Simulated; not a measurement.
# CsPdBr3: a trial structure relaxed

Where does CsPdBr3 go from the start given, LaCoGe3 type (I4mm, No. 107)?

Program: an electronic-structure code. Level of theory: DFT PBE, scalar-relativistic, plane waves, PAW. These are calculated values, not measurements.

3 further runs of the same task are left out: 3 set aside as unsound or not needed.

## (1) The starting structure

The structure is tetragonal, space group I4mm (No. 107). Conventional cell: a = 5.046 Å, b = 5.046 Å, c = 11.448 Å, α = 90.00°, β = 90.00°, γ = 90.00°. Cs (site symmetry 4mm) is surrounded by 12 Br at 3.65 to 3.94 Å and 5 Pd at 3.85 to 4.03 Å. Pd (site symmetry 4mm) has 5 Br at 2.63 to 2.77 Å as nearest neighbours. Br (site symmetry 4mm) is surrounded by 1 Pd at 2.63 Å and 4 Cs at 3.65 Å. Around Br (site symmetry 2mm) lie 2 Pd at 2.77 Å and 4 Cs at 3.69 to 3.94 Å.

Coordinates:

```cif
data_structure
_symmetry_space_group_name_H-M 'P 1'
_symmetry_Int_Tables_number 1
_cell_length_a 6.7453
_cell_length_b 6.7453
_cell_length_c 6.7453
_cell_angle_alpha 136.067
_cell_angle_beta 136.067
_cell_angle_gamma 63.877
_cell_volume 145.77
loop_
_atom_site_label
_atom_site_type_symbol
_atom_site_fract_x
_atom_site_fract_y
_atom_site_fract_z
_atom_site_occupancy
Cs1 Cs 0.33610 0.33610 0.00000 1
Pd1 Pd 0.00000 0.00000 0.00000 1
Br1 Br 0.77020 0.77020 0.00000 1
Br2 Br 0.60080 0.10080 0.50000 1
Br3 Br 0.10080 0.60080 0.50000 1
```

## (2) A first look at the start

Contents of input.yaml:

```yaml
crystal:
  lattice:
    - [-2.5231811616, 2.5231811616, 5.7241877335]
    - [2.5231811616, -2.5231811616, 5.7241877335]
    - [2.5231811616, 2.5231811616, -5.7241877335]
  atoms:
    - { symbol: Cs, position: [0.3361, 0.3361, 0.0] }
    - { symbol: Pd, position: [0.0, 0.0, 0.0] }
    - { symbol: Br, position: [0.7702, 0.7702, 0.0] }
    - { symbol: Br, position: [0.6008, 0.1008, 0.5] }
    - { symbol: Br, position: [0.1008, 0.6008, 0.5] }
basis:
  ecutwfc: 420
kpoints:
  mp_grid: { grid: [6, 6, 6] }
hamiltonian:
  xc: pbe
scf:
  occupations: { method: gaussian, width: 0.1 }
  lower_state_search: "off"
output:
  forces: true
  stress: true
  eigenvalues: true
```

The run is started by

```
$ dft run input.yaml --threads 1 --pin off --max-ram 2560MiB --backend cpu --events-out ev --progress --plain --runs-dir out
```

The log of the run, shortened:

```text
[...]
SCF converged after 10 iterations
Free energy (F): -20995.880195 eV
[...]
E sigma→0 (E₀):  -20995.866052 eV
Entropy (-TS):   -0.028285 eV (-5.657 meV/atom)
Fermi energy:    5.835407 eV
[...]
--- Forces (eV/Å), atoms counted from 1 ---
  atom   1  Cs    -0.00000000     0.00000000     0.36331823
  atom   2  Pd     0.00000000     0.00000000     0.93318548
  atom   3  Br     0.00000000    -0.00000000     1.94065010
  atom   4  Br     0.00000000     0.00000000    -1.61860633
  atom   5  Br     0.00000000    -0.00000000    -1.61860633
[...]
--- Stress (GPa, compression-positive) ---
        1.501475       0.000000       0.000000
        0.000000       1.501475      -0.000000
        0.000000       0.000000       1.161253
  P = ⅓ Tr σ = 1.3881 GPa (13.881 kbar)
--- Band table (eV; the first three rows and the last of 30) ---
[...]
```

Wall time 9.7 s (1 thread of Arm Neoverse V2, shared host); peak memory 0.43 GiB.

The probe gives pressure 1.4 GPa, largest force 1.94 eV/Å, gap on this mesh none (metal). Stress or forces are large, so a loose relaxation on a coarse mesh comes first.

## (3) Rough relaxation on the coarse mesh

input.yaml: that of step 2 with these lines changed.

```diff
@@ -24 +24,6 @@
   eigenvalues: true
+relax:
+  adjacent_minimum: "off"
+  f_tol: 0.04
+  max_steps: 70
+  cell: { stress_tol: 0.4 }
```

The run is started by

```
$ dft run input.yaml --threads 1 --pin off --max-ram 2560MiB --backend cpu --events-out ev --progress --plain --runs-dir out
```

The log of the run:

```text
Warning: RAYON_NUM_THREADS=1 ignored (pool sized by the plan → 1); use --threads N
Engine: dft, aarch64-unknown-linux-gnu
Pseudopotentials: kind: paw
Pseudopotential: Cs, paw, valence charge 9, recommended cutoff 420 eV (normal), Cs.paw
Pseudopotential: Pd, paw, valence charge 18, recommended cutoff 420 eV (normal), Pd.paw
Pseudopotential: Br, paw, valence charge 7, recommended cutoff 420 eV (normal), Br.paw
Functional definition: PBE
  parameter kappa = 0.804
  parameter beta = 0.06672455060314922
  exchange = pbe_x(kappa = kappa, mu = beta*pi^2/3)
  correlation = pbe_c(beta = beta)
Crystal: 5 atoms, lattice volume = 145.771 Å³
Basis set: ecut = 420 eV, 2887 PW (Γ), exchange–correlation on 96×96×96 points (8 copies of the dense FFT grid, shifted against one another)
Bands: 29, of which v1, the nominal top of the filled ones, is band 24 counted from 1 (23 counted from 0)
Symmetry: 8 space group operations
Space group: I4mm (ITA 107), of the structure as read, at distance tolerance 5.3e-5 Å
k-points: 30 of 216 (time reversal used)
Non-local potential: Cs, projectors of the file, l = 0: 3, l = 1: 2, l = 2: 2, l = 3: 2
Non-local potential: Pd, projectors of the file, l = 0: 2, l = 1: 2, l = 2: 2, l = 3: 1
Non-local potential: Br, projectors of the file, l = 0: 2, l = 1: 2, l = 2: 2
PAW form: soft (Blöchl's): semilocal exchange-correlation on the pseudo side does not see the compensation charge
PAW one-centre angular grid: Cs, 194 points (default); XC on 64 Gauss nodes
PAW one-centre angular grid: Pd, 590 points (default); XC on 64 Gauss nodes
PAW one-centre angular grid: Br, 110 points (default); XC on 64 Gauss nodes
Initial density: superposition of atomic densities (neutral atoms: chi_scale 0, normalization atom), corrected by the library's trained network
Initial wavefunctions: pseudopotential atomic-orbital guess
Functional: x = pbe(κ = 0.804, μ = 0.2195149727645171), c = pbe(β = 0.06672455060314922)
SCF iter   1: F=—  HF=-20995.886989 eV  |F-HF|=—  |Δ(HF+E_count)|=         —  Δρ=5.28e-3  dr2=4.12e-2  ethr=1.77e-3  ⟨swp⟩=7.2  Hψ=4205  notcnv=0
preconditioner: auto → LDOS  [metal: Δε(μ)=0.023 eV  Ē_g=9.202 eV  σ=0.100 eV  W_gap=0.13  n_scr=32 (ndim 8)  ℏωp=19.0 eV  f_vac=0.018  D(μ)=5.43/eV (n_scr^D=36)  β→1.0]
SCF iter   2: F=—  HF=-20995.883056 eV  |F-HF|=—  |Δ(HF+E_count)|=   3.93e-3  Δρ=4.11e-3  dr2=1.10e-2  ethr=8.58e-5  ⟨swp⟩=2.3  Hψ=1736  notcnv=0
SCF iter   3: F=—  HF=-20995.881030 eV  |F-HF|=—  |Δ(HF+E_count)|=   2.03e-3  Δρ=1.49e-3  dr2=5.33e-3  ethr=2.29e-5  ⟨swp⟩=2.0  Hψ=1543  notcnv=0
SCF iter   4: F=—  HF=-20995.880554 eV  |F-HF|=—  |Δ(HF+E_count)|=   4.76e-4  Δρ=7.48e-4  dr2=1.75e-3  ethr=1.11e-5  ⟨swp⟩=1.0  Hψ=868  notcnv=0
SCF iter   5: F=—  HF=-20995.880329 eV  |F-HF|=—  |Δ(HF+E_count)|=   2.25e-4  Δρ=2.65e-4  dr2=2.28e-4  ethr=3.64e-6  ⟨swp⟩=1.0  Hψ=868  notcnv=0
SCF iter   6: F=—  HF=-20995.880303 eV  |F-HF|=—  |Δ(HF+E_count)|=   2.57e-5  Δρ=7.30e-5  dr2=1.39e-5  ethr=4.74e-7  ⟨swp⟩=2.4  Hψ=1292  notcnv=0
SCF iter   7: F=—  HF=-20995.880195 eV  |F-HF|=—  |Δ(HF+E_count)|=   1.08e-4  Δρ=2.55e-5  dr2=2.57e-6  ethr=2.90e-8  ⟨swp⟩=2.4  Hψ=1503  notcnv=0
SCF iter   8: F=—  HF=-20995.880195 eV  |F-HF|=—  |Δ(HF+E_count)|=   1.06e-7  Δρ=1.73e-5  dr2=1.13e-6  ethr=5.34e-9  ⟨swp⟩=2.5  Hψ=1408  notcnv=0
SCF iter   9: F=—  HF=-20995.880195 eV  |F-HF|=—  |Δ(HF+E_count)|=   1.77e-7  Δρ=7.97e-6  dr2=2.17e-7  ethr=2.35e-9  ⟨swp⟩=1.0  Hψ=889  notcnv=0
SCF iter  10: F=-20995.880195 eV  HF=-20995.880195 eV  |F-HF|=3.82e-9  |Δ(HF+E_count)|=   2.53e-8  Δρ=2.17e-6  dr2=1.10e-8  ethr=2.08e-10  ⟨swp⟩=5.0  Hψ=3197  notcnv=0
SCF 1 converged in 10 iterations: F = -20995.880195 eV  dr2 = 1.10e-8
relax step   1: F+E_penalty+E_count = -20995.88019490 eV  Δ(F+E_penalty+E_count) = +0.000e0 eV  max|allowed force component| = 1.941e0 eV/Å  Δτ_max = 0.0000 Å  P = +1.388 GPa  Ω = 145.771 Å³  (10 SCF iters, dr2 threshold 1.00e-7 eV, accepted)
Crystal: 5 atoms, lattice volume = 149.238 Å³
Basis set: ecut = 420 eV, 2931 PW (Γ), exchange–correlation on 96×96×96 points (8 copies of the dense FFT grid, shifted against one another)
Initial density: handed on by an earlier stage of this run
Initial wavefunctions: those handed on with the density
iter 1 solved again at ethr=5.40e-4 eV; its pass at ethr=3.10e-3 eV (dr2=2.59e-1 eV) is discarded
SCF iter   1: F=—  HF=-20996.721970 eV  |F-HF|=—  |Δ(HF+E_count)|=         —  Δρ=1.20e-2  dr2=2.38e-1  ethr=5.40e-4  ⟨swp⟩=1.0  Hψ=4726  notcnv=0
preconditioner: auto → LDOS  [metal: Δε(μ)=0.013 eV  Ē_g=9.406 eV  σ=0.100 eV  W_gap=0.07  n_scr=32 (ndim 8)  ℏωp=18.7 eV  f_vac=0.018  D(μ)=3.46/eV (n_scr^D=14)  β→1.0]
SCF iter   2: F=—  HF=-20996.692805 eV  |F-HF|=—  |Δ(HF+E_count)|=   2.92e-2  Δρ=7.70e-3  dr2=5.85e-2  ethr=4.96e-4  ⟨swp⟩=2.0  Hψ=1411  notcnv=0
SCF iter   3: F=—  HF=-20996.684605 eV  |F-HF|=—  |Δ(HF+E_count)|=   8.20e-3  Δρ=3.39e-3  dr2=3.65e-2  ethr=1.22e-4  ⟨swp⟩=2.0  Hψ=1545  notcnv=0  defer=2
SCF iter   4: F=—  HF=-20996.681537 eV  |F-HF|=—  |Δ(HF+E_count)|=   3.07e-3  Δρ=2.16e-3  dr2=1.25e-2  ethr=7.61e-5  ⟨swp⟩=1.0  Hψ=888  notcnv=0  defer=2
SCF iter   5: F=—  HF=-20996.679903 eV  |F-HF|=—  |Δ(HF+E_count)|=   1.63e-3  Δρ=8.24e-4  dr2=1.83e-3  ethr=2.60e-5  ⟨swp⟩=1.8  Hψ=1206  notcnv=0  defer=2
SCF iter   6: F=—  HF=-20996.679692 eV  |F-HF|=—  |Δ(HF+E_count)|=   2.11e-4  Δρ=2.46e-4  dr2=1.71e-4  ethr=3.81e-6  ⟨swp⟩=2.3  Hψ=1376  notcnv=0  defer=2
SCF iter   7: F=—  HF=-20996.679567 eV  |F-HF|=—  |Δ(HF+E_count)|=   1.25e-4  Δρ=9.49e-5  dr2=2.86e-5  ethr=3.55e-7  ⟨swp⟩=2.1  Hψ=1279  notcnv=0  defer=3
SCF iter   8: F=—  HF=-20996.679561 eV  |F-HF|=—  |Δ(HF+E_count)|=   6.12e-6  Δρ=3.60e-5  dr2=3.04e-6  ethr=5.95e-8  ⟨swp⟩=2.1  Hψ=1270  notcnv=0  defer=3
SCF iter   9: F=-20996.679560 eV  HF=-20996.679560 eV  |F-HF|=2.67e-8  |Δ(HF+E_count)|=   6.88e-7  Δρ=9.65e-6  dr2=1.44e-7  ethr=1.04e-9  ⟨swp⟩=5.5  Hψ=4293  notcnv=0
SCF 2 converged in 9 iterations: F = -20996.679560 eV  dr2 = 1.44e-7
relax step   2: F+E_penalty+E_count = -20996.67955996 eV  Δ(F+E_penalty+E_count) = -7.994e-1 eV  max|allowed force component| = 9.187e-1 eV/Å  Δτ_max = 0.1949 Å  P = +0.639 GPa  Ω = 149.238 Å³  energy of the carried Pulay correction = -2.975e-4 eV  (9 SCF iters, dr2 threshold 5.00e-7 eV, accepted)
Crystal: 5 atoms, lattice volume = 151.485 Å³
Basis set: ecut = 420 eV, 2999 PW (Γ), exchange–correlation on 96×96×96 points (8 copies of the dense FFT grid, shifted against one another)
iter 1 solved again at ethr=3.46e-4 eV; its pass at ethr=3.10e-3 eV (dr2=1.66e-1 eV) is discarded
SCF iter   1: F=—  HF=-20997.098549 eV  |F-HF|=—  |Δ(HF+E_count)|=         —  Δρ=1.21e-2  dr2=1.66e-1  ethr=3.46e-4  ⟨swp⟩=1.0  Hψ=5277  notcnv=0
preconditioner: auto → LDOS  [metal: Δε(μ)=0.087 eV  Ē_g=9.657 eV  σ=0.100 eV  W_gap=0.46  n_scr=32 (ndim 8)  ℏωp=18.6 eV  f_vac=0.019  D(μ)=4.02/eV (n_scr^D=32)  β→1.0]
SCF iter   2: F=—  HF=-20997.081177 eV  |F-HF|=—  |Δ(HF+E_count)|=   1.74e-2  Δρ=8.24e-3  dr2=6.05e-2  ethr=3.46e-4  ⟨swp⟩=2.0  Hψ=1650  notcnv=0
SCF iter   3: F=—  HF=-20997.067265 eV  |F-HF|=—  |Δ(HF+E_count)|=   1.39e-2  Δρ=2.75e-3  dr2=2.17e-2  ethr=1.26e-4  ⟨swp⟩=2.0  Hψ=1722  notcnv=0
SCF iter   4: F=—  HF=-20997.065283 eV  |F-HF|=—  |Δ(HF+E_count)|=   1.98e-3  Δρ=1.66e-3  dr2=7.68e-3  ethr=4.53e-5  ⟨swp⟩=1.0  Hψ=926  notcnv=0
SCF iter   5: F=—  HF=-20997.064627 eV  |F-HF|=—  |Δ(HF+E_count)|=   6.56e-4  Δρ=1.06e-3  dr2=2.83e-3  ethr=1.60e-5  ⟨swp⟩=1.7  Hψ=1151  notcnv=0
SCF iter   6: F=—  HF=-20997.064259 eV  |F-HF|=—  |Δ(HF+E_count)|=   3.68e-4  Δρ=3.60e-4  dr2=3.20e-4  ethr=5.89e-6  ⟨swp⟩=2.4  Hψ=1209  notcnv=0
SCF iter   7: F=—  HF=-20997.064127 eV  |F-HF|=—  |Δ(HF+E_count)|=   1.33e-4  Δρ=1.59e-4  dr2=7.89e-5  ethr=6.66e-7  ⟨swp⟩=2.5  Hψ=1293  notcnv=0  defer=1
SCF iter   8: F=—  HF=-20997.064116 eV  |F-HF|=—  |Δ(HF+E_count)|=   1.08e-5  Δρ=8.08e-5  dr2=2.02e-5  ethr=1.64e-7  ⟨swp⟩=2.0  Hψ=1208  notcnv=0
SCF iter   9: F=—  HF=-20997.064111 eV  |F-HF|=—  |Δ(HF+E_count)|=   5.38e-6  Δρ=2.52e-5  dr2=1.51e-6  ethr=4.21e-8  ⟨swp⟩=2.0  Hψ=1283  notcnv=0
SCF iter  10: F=-20997.064111 eV  HF=-20997.064111 eV  |F-HF|=1.96e-9  |Δ(HF+E_count)|=   1.71e-7  Δρ=7.36e-6  dr2=9.76e-8  ethr=1.04e-9  ⟨swp⟩=7.8  Hψ=4257  notcnv=0
SCF 3 converged in 10 iterations: F = -20997.064111 eV  dr2 = 9.76e-8
relax step   3: F+E_penalty+E_count = -20997.06411073 eV  Δ(F+E_penalty+E_count) = -3.846e-1 eV  max|allowed force component| = 2.746e-1 eV/Å  Δτ_max = 0.1957 Å  P = +1.333 GPa  Ω = 151.485 Å³  energy of the carried Pulay correction = -4.867e-4 eV  (10 SCF iters, dr2 threshold 5.00e-7 eV, accepted)
[... 14 lines left out ...]
relax step   4: F+E_penalty+E_count = -20997.15008580 eV  Δ(F+E_penalty+E_count) = -8.598e-2 eV  max|allowed force component| = 8.531e-2 eV/Å  Δτ_max = 0.0868 Å  P = +0.947 GPa  Ω = 156.996 Å³  energy of the carried Pulay correction = -9.386e-4 eV  (9 SCF iters, dr2 threshold 5.00e-7 eV, accepted)
[... 14 lines left out ...]
relax step   5: F+E_penalty+E_count = -20997.19879341 eV  Δ(F+E_penalty+E_count) = -4.871e-2 eV  max|allowed force component| = 8.709e-2 eV/Å  Δτ_max = 0.0771 Å  P = +0.221 GPa  Ω = 164.564 Å³  energy of the carried Pulay correction = -1.533e-3 eV  (9 SCF iters, dr2 threshold 5.00e-7 eV, accepted)
[... 14 lines left out ...]
relax step   6: F+E_penalty+E_count = -20997.20641333 eV  Δ(F+E_penalty+E_count) = -7.620e-3 eV  max|allowed force component| = 1.989e-2 eV/Å  Δτ_max = 0.0217 Å  P = -0.049 GPa  Ω = 168.047 Å³  energy of the carried Pulay correction = -1.797e-3 eV  (9 SCF iters, dr2 threshold 5.00e-7 eV, accepted)
Basis set: ecut = 420 eV, 3299 PW (Γ), exchange–correlation on 108×108×108 points (8 copies of the dense FFT grid, shifted against one another)
Initial wavefunctions: pseudopotential atomic-orbital guess (no wavefunctions were taken with the density)
iter 1 solved again at ethr=6.32e-7 eV; its pass at ethr=3.10e-3 eV (dr2=3.03e-4 eV) is discarded
SCF iter   1: F=—  HF=-20997.217069 eV  |F-HF|=—  |Δ(HF+E_count)|=         —  Δρ=4.04e-4  dr2=5.53e-5  ethr=6.32e-7  ⟨swp⟩=3.8  Hψ=6846  notcnv=0
preconditioner: auto → LDOS  [metal: Δε(μ)=0.025 eV  Ē_g=9.533 eV  σ=0.100 eV  W_gap=0.14  n_scr=32 (ndim 8)  ℏωp=17.7 eV  f_vac=0.047  D(μ)=4.32/eV (n_scr^D=32)  β→1.0]
SCF iter   2: F=—  HF=-20997.218375 eV  |F-HF|=—  |Δ(HF+E_count)|=   1.31e-3  Δρ=2.42e-4  dr2=7.94e-5  ethr=1.15e-7  ⟨swp⟩=2.0  Hψ=1603  notcnv=0
SCF iter   3: F=—  HF=-20997.218357 eV  |F-HF|=—  |Δ(HF+E_count)|=   1.81e-5  Δρ=4.12e-5  dr2=1.67e-6  ethr=1.15e-7  ⟨swp⟩=2.0  Hψ=1594  notcnv=0
SCF iter   4: F=—  HF=-20997.218429 eV  |F-HF|=—  |Δ(HF+E_count)|=   7.24e-5  Δρ=2.96e-5  dr2=2.09e-6  ethr=3.49e-9  ⟨swp⟩=2.1  Hψ=1574  notcnv=0
SCF iter   5: F=—  HF=-20997.218429 eV  |F-HF|=—  |Δ(HF+E_count)|=   2.15e-7  Δρ=1.42e-5  dr2=6.42e-7  ethr=3.49e-9  ⟨swp⟩=2.6  Hψ=1360  notcnv=0
SCF iter   6: F=—  HF=-20997.218429 eV  |F-HF|=—  |Δ(HF+E_count)|=   8.59e-8  Δρ=5.62e-6  dr2=9.91e-8  ethr=1.34e-9  ⟨swp⟩=2.1  Hψ=1305  notcnv=0
SCF iter   7: F=—  HF=-20997.218429 eV  |F-HF|=—  |Δ(HF+E_count)|=   6.90e-9  Δρ=3.45e-6  dr2=4.42e-8  ethr=2.06e-10  ⟨swp⟩=2.6  Hψ=1325  notcnv=0
SCF iter   8: F=—  HF=-20997.218429 eV  |F-HF|=—  |Δ(HF+E_count)|=   6.94e-9  Δρ=1.89e-6  dr2=1.24e-8  ethr=9.20e-11  ⟨swp⟩=2.4  Hψ=1254  notcnv=0
SCF iter   9: F=-20997.218429 eV  HF=-20997.218429 eV  |F-HF|=2.91e-11  |Δ(HF+E_count)|=   3.42e-9  Δρ=4.34e-7  dr2=3.60e-10  ethr=6.67e-12  ⟨swp⟩=3.9  Hψ=3599  notcnv=0
SCF 7 converged in 9 iterations: F = -20997.218429 eV  dr2 = 3.60e-10
relax step   7: F+E_penalty+E_count = -20997.21842903 eV  Δ(F+E_penalty+E_count) = -1.202e-2 eV  max|allowed force component| = 2.091e-2 eV/Å  Δτ_max = 0.0000 Å  P = +0.097 GPa  Ω = 168.047 Å³  stress off target by 2.37e-1 GPa  SCF on the basis re-selected at this cell (its energy is not comparable with the rows above)  (9 SCF iters)
basis re-selected at this cell: Δ(F+E_penalty+E_count) = -1.202e-2 eV, ΔP = +0.146 GPa vs the last step (what re-selecting the basis moved, of the pressure what is left beyond the Pulay correction that the steps carried, after the strain that the cell walked since its last selection, with what the two solves' SCF thresholds leave and, on support functions, any second-order correction that the steps lacked; it is no measure of the basis error at this ecutwfc). The dense FFT grid was sized anew with the basis: this SCF ran on 54×54×54 points, the steps before it on 48×48×48, so part of this shift can come from that change (see relax.cell in the input reference). This SCF's stress stands 2.37e-1 GPa from its target on what of the cell is left free (relax.cell.stress_tol is 4.00e-1 GPa) and its largest allowed force component is 2.09e-2 eV/Å (relax.f_tol is 4.00e-2 eV/Å): within both
SCF converged after 9 iterations
Free energy (F): -20997.218429 eV
Harris-Foulkes:  -20997.218429 eV  (|F-HF|=2.91e-11)
Internal energy: -20997.196869 eV  (E = F + TS)
E sigma→0 (E₀):  -20997.207649 eV
Entropy (-TS):   -0.021560 eV (-4.312 meV/atom)
Fermi energy:    4.256801 eV
--- Per-component energies (eV) ---
  E_band       = -488.399645
  E_kinetic    = 1053.264614
  E_local      = -4885.449605  (includes V_loc(G=0)·N_el)
  E_nonlocal   = 459.717289
  E_hartree    = 1957.734406
  E_xc         = -1133.840728
  E_vxc        = -645.353612  (∫ρ·V_xc dr)
  E_paw        = -15557.941680  (= ΣΔE_a)
  E_vpaw       = -386.047963  (= ΣTr[D̂ρ^β])
  E_aug_tail   = 0.000193  (compensation charges beyond the density's cutoff)
  E_ewald      = -2890.681358
  E_smearing   = -0.021560  (= −TS)
  E_closure    = 0.000000  (closes the sum)
  Σ components = -20997.218429   (vs F -20997.218429, Δ=0.00e0)
--- Forces (eV/Å), atoms counted from 1 ---
  atom   1  Cs    -0.00000000     0.00000000     0.01939239
  atom   2  Pd    -0.00000000     0.00000000     0.01450209
  atom   3  Br    -0.00000000    -0.00000000     0.00791634
  atom   4  Br     0.00000000     0.00000000    -0.02091015
  atom   5  Br    -0.00000000    -0.00000000    -0.02091015
  max |Σ_I F_I| component: 9.47e-6 eV/Å
--- Stress (GPa, compression-positive) ---
        0.027167       0.000000      -0.000000
        0.000000       0.027167       0.000000
       -0.000000       0.000000       0.237171
  P = ⅓ Tr σ = 0.0972 GPa (0.972 kbar)
--- Band table (eV; the first three rows and the last of 30) ---
  k-point 0: bands = ["-79.6503", "-45.4758", "-45.4758", "-45.2277", "-16.1180", "-10.4510", "-9.8165", "-9.4312", "-3.0526", "-2.9638", "-2.9638", "0.3272", "0.3272", "1.0759", "1.2945", "1.5510", "2.1067", "2.2729", "2.2729", "2.8577", "2.8577", "3.4988", "3.7027", "3.7027", "4.3695", "7.0218", "8.8348", "9.2401", "10.2631"]
  k-point 1: bands = ["-79.6503", "-45.4758", "-45.4758", "-45.2277", "-16.1125", "-10.3531", "-9.8689", "-9.4452", "-3.0352", "-3.0172", "-2.9012", "-0.0461", "0.1491", "1.1810", "1.3656", "1.5881", "1.9554", "1.9973", "2.0887", "2.9547", "3.0002", "3.1622", "3.2112", "4.4258", "4.4262", "8.0176", "9.5248", "9.8204", "10.6210"]
  k-point 2: bands = ["-79.6503", "-45.4759", "-45.4759", "-45.2277", "-16.1029", "-10.1393", "-9.9700", "-9.4525", "-3.1236", "-3.0094", "-2.9975", "-0.6746", "-0.0646", "0.6327", "1.2173", "1.4484", "1.5612", "2.1871", "2.7837", "3.0496", "3.1188", "3.2279", "3.4336", "4.1362", "5.3746", "9.6720", "9.7520", "9.7674", "10.7594"]
  k-point 29: bands = ["-79.6503", "-45.4758", "-45.4758", "-45.2277", "-16.1173", "-10.4472", "-9.8168", "-9.4467", "-2.9809", "-2.9686", "-2.9686", "0.3479", "0.3479", "0.8700", "1.5119", "1.5701", "2.1073", "2.1909", "2.1909", "3.0268", "3.0268", "3.5282", "3.6245", "3.6245", "3.9687", "7.3473", "8.7181", "9.5175", "10.2776"]
--- Relaxed structure (6 steps of the walk, 6 accepted, 1 SCFs on fresh bases) ---
  F+E_penalty+E_count = -20997.21842903 eV   max|allowed force component| = 2.091e-2 eV/Å   (the final SCF, on the basis selected at the relaxed cell)
  cell:  # Å, volume = 168.0469 Å³
    - [-2.524194034124004, 2.524194034124004, 6.593638345622996]
    - [2.524194034124004, -2.524194034124004, 6.593638345622996]
    - [2.524194034124004, 2.524194034124004, -6.593638345622996]
  atoms:
    - { symbol: Cs, position: [0.33674916588805653, 0.33674916588805653, -1.3607519594743343e-34] }
    - { symbol: Pd, position: [0.0200742192519367, 0.0200742192519367, 3.1963377583189867e-34] }
    - { symbol: Br, position: [0.8202009983088431, 0.8202009983088431, 6.93815206108747e-35] }
    - { symbol: Br, position: [0.5654378082755819, 0.06543780827558188, 0.5] }
    - { symbol: Br, position: [0.06543780827558188, 0.5654378082755819, 0.5] }
```

It took 89 s on 1 thread of Arm Neoverse V2, shared host; peak memory 0.5 GiB.

Step by step:

| step | E - E(step 1) (eV/cell) | largest force component (eV/Å) | pressure (GPa) | volume (Å³) |
| --- | --- | --- | --- | --- |
| 1 | 0.0000 | 1.9407 | 1.39 | 145.77 |
| 2 | -0.7994 | 0.9187 | 0.64 | 149.24 |
| 3 | -1.1839 | 0.2746 | 1.33 | 151.49 |
| 4 | -1.2699 | 0.0853 | 0.95 | 157.00 |
| 5 | -1.3186 | 0.0871 | 0.22 | 164.56 |
| 6 | -1.3262 | 0.0199 | -0.05 | 168.05 |
| 7 | -1.3382 | 0.0209 | 0.10 | 168.05 |

Step 1 is the start. Step 7 repeats the geometry before it on a plane-wave basis chosen anew for that cell, so its energy need not be comparable with the rows above.

Lengths and angles in the start's conventional setting:

|  | before | after | change |
| --- | --- | --- | --- |
| a (Å) | 5.046 | 5.048 | 0.0 % |
| b (Å) | 5.046 | 5.048 | 0.0 % |
| c (Å) | 11.448 | 13.187 | +15.2 % |
| volume (Å³/atom) | 29.15 | 33.61 | +15.3 % |
| shortest distance (Å) | 2.631 | 2.594 | -1.4 % |
| space group (0.01 Å) | I4mm | I4mm | same |

Forces and stress were held to the start's 8 operations: a distortion of lower symmetry was not tested.

(Part 1 of 2 ends here.)
